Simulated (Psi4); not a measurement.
# Si2H6SO (SMILES O[SiH]([SiH3])S): HF/def2-SVP (density fitting, sweep point 6)

Wanted: energy and gradient of Si2H6SO. The job is set up through a Python script.

Program for the calculation: Psi4 1.11.

4 further runs of the same task are left out: 4 set aside as unsound or not needed.

**1. The molecule**

The species is Si2H6SO (10 atoms), meant as a singlet with charge 0. SMILES: `O[SiH]([SiH3])S`. The coordinates come from a PBE0-D4/def2-TZVP relaxation. This is one conformer, not always the lowest.

Bond lengths: O1–Si2 1.647 Å, Si2–Si3 2.335 Å, Si2–S4 2.148 Å, O1–H5 0.959 Å, Si2–H6 1.489 Å, Si3–H7 1.487 Å, Si3–H8 1.487 Å, Si3–H9 1.487 Å, S4–H10 1.343 Å. Some angles: O1–Si2–Si3 106.3°, O1–Si2–S4 112.8°, Si3–Si2–S4 108.2°, O1–Si2–H6 111.1°, Si3–Si2–H6 113.2°, S4–Si2–H6 105.3°, Si2–O1–H5 117.6°, Si2–Si3–H7 108.9°, Si2–Si3–H8 109.5°, Si2–Si3–H9 111.0°.

**2. Energy and forces at HF/def2-SVP (density fitting, sweep point 6)**

Contents of job.py:

```python
import psi4

psi4.set_memory('1600 MB')
psi4.set_num_threads(1)
psi4.set_output_file('output.dat', False)

mol = psi4.geometry("""
0 1
O     -1.821700     0.570100    -0.189300
Si    -0.179000     0.598200    -0.069100
Si     0.444300    -1.442400     0.879900
S      0.791300     0.773600    -1.977400
H     -2.238300     1.234200    -0.742300
H      0.281400     1.776400     0.716500
H      1.884200    -1.384100     1.246600
H      0.239200    -2.533200    -0.109900
H     -0.357700    -1.730900     2.098200
H      1.039500     2.086900    -1.850200
symmetry c1
""")

psi4.set_options({
    'basis': 'def2-SVP',
    'scf_type': 'df',
    'diis_max_vecs': 4,
})

e_tot = psi4.gradient("scf")
print('gradient / Eh bohr^-1')
print(e_tot.np.round(6))
```

The run is started by

```
$ python job.py
```

output.dat:

```text
[...]
  Running in c1 symmetry.
[...]
  Nuclear repulsion =  277.310720086133017
[...]
  Multiplicity = 1
[...]
  Nalpha       = 29
  Nbeta        = 29
[...]
    Number of basis functions: 98
[...]
   @DF-RHF iter   1: -1053.33254582219161   -6.86703e-01   4.56709e-03 DIIS/ADIIS
[...]
   @DF-RHF iter  13: -1053.44792718544250   -3.41061e-12   4.45233e-09 DIIS
[...]
    Orbital Energies [Eh]
    ---------------------
    Doubly Occupied:
       1A    -91.916208     2A    -68.800238     3A    -68.748416
       4A    -20.561384     5A     -8.953291     6A     -6.640991
       7A     -6.639884     8A     -6.638089     9A     -6.167655
      10A     -6.123456    11A     -4.278648    12A     -4.277768
      13A     -4.277122    14A     -4.233326    15A     -4.233244
      16A     -4.233230    17A     -1.332447    18A     -0.972240
      19A     -0.770297    20A     -0.708353    21A     -0.633673
      22A     -0.579382    23A     -0.553030    24A     -0.523823
      25A     -0.485572    26A     -0.485255    27A     -0.434241
      28A     -0.413410    29A     -0.379730
[...]
  @DF-RHF Final Energy: -1053.44792718544250
   => Energetics <=
    Nuclear Repulsion Energy =            277.3107200861330170
    One-Electron Energy =               -2011.5284908285259462
    Two-Electron Energy =                 680.7698435569506046
    Total Energy =                      -1053.4479271854424951
[...]
 Multipole Moments:
 ------------------------------------------------------------------------------------
     Multipole            Electronic (a.u.)      Nuclear  (a.u.)        Total (a.u.)
 ------------------------------------------------------------------------------------
 L = 1.  Multiply by 2.5417464519 to convert [e a0] to [Debye]
 Dipole X            :         -0.7059256            0.5831062           -0.1228194
 Dipole Y            :          1.8005063           -1.0131849            0.7873215
 Dipole Z            :         -3.3966134            3.4255344            0.0289210
 Magnitude           :                                                    0.7973682
[...]
  -Total Gradient:
     Atom            X                  Y                   Z
    ------   -----------------  -----------------  -----------------
       1        0.009935133842    -0.013840178949     0.011768736402
       2       -0.002710240687    -0.000815967603    -0.007070240835
       3       -0.001675457509     0.005127160805    -0.003108147531
       4       -0.002421816760    -0.006813013118     0.003442395239
       5       -0.004459583583     0.011398720518    -0.009683243854
       6        0.001582220035     0.002015943193     0.001540485386
       7        0.001125279023     0.000520450863     0.000109176355
       8       -0.000190055595    -0.001094232764    -0.000970849398
       9       -0.000972643366    -0.000285189820     0.001100162098
      10       -0.000212835398     0.003786306880     0.002871526144
[...]
```

Standard output:

```text
gradient / Eh bohr^-1
[[ 0.009935 -0.01384   0.011769]
 [-0.00271  -0.000816 -0.00707 ]
 [-0.001675  0.005127 -0.003108]
 [-0.002422 -0.006813  0.003442]
 [-0.00446   0.011399 -0.009683]
 [ 0.001582  0.002016  0.00154 ]
 [ 0.001125  0.00052   0.000109]
 [-0.00019  -0.001094 -0.000971]
 [-0.000973 -0.000285  0.0011  ]
 [-0.000213  0.003786  0.002872]]
```

It took 2.5 s on 1 thread of Intel Xeon 6975P-C (Granite Rapids), shared host; peak memory 0.26 GiB.

**3. Outcome**

Level: HF/def2-SVP (density fitting, sweep point 6).

| quantity | value |
| --- | --- |
| total energy | -1053.44793 Eh |
| dipole moment | 2.03 D |
| HOMO energy | -10.33 eV |
| LUMO energy | 3.38 eV |
| HOMO–LUMO gap | 13.71 eV |
| largest force on an atom | 1.065 eV/Å |

**Reading.** The largest force is 1.06 eV/Å: the shape isn't a stationary point for this species at this level.
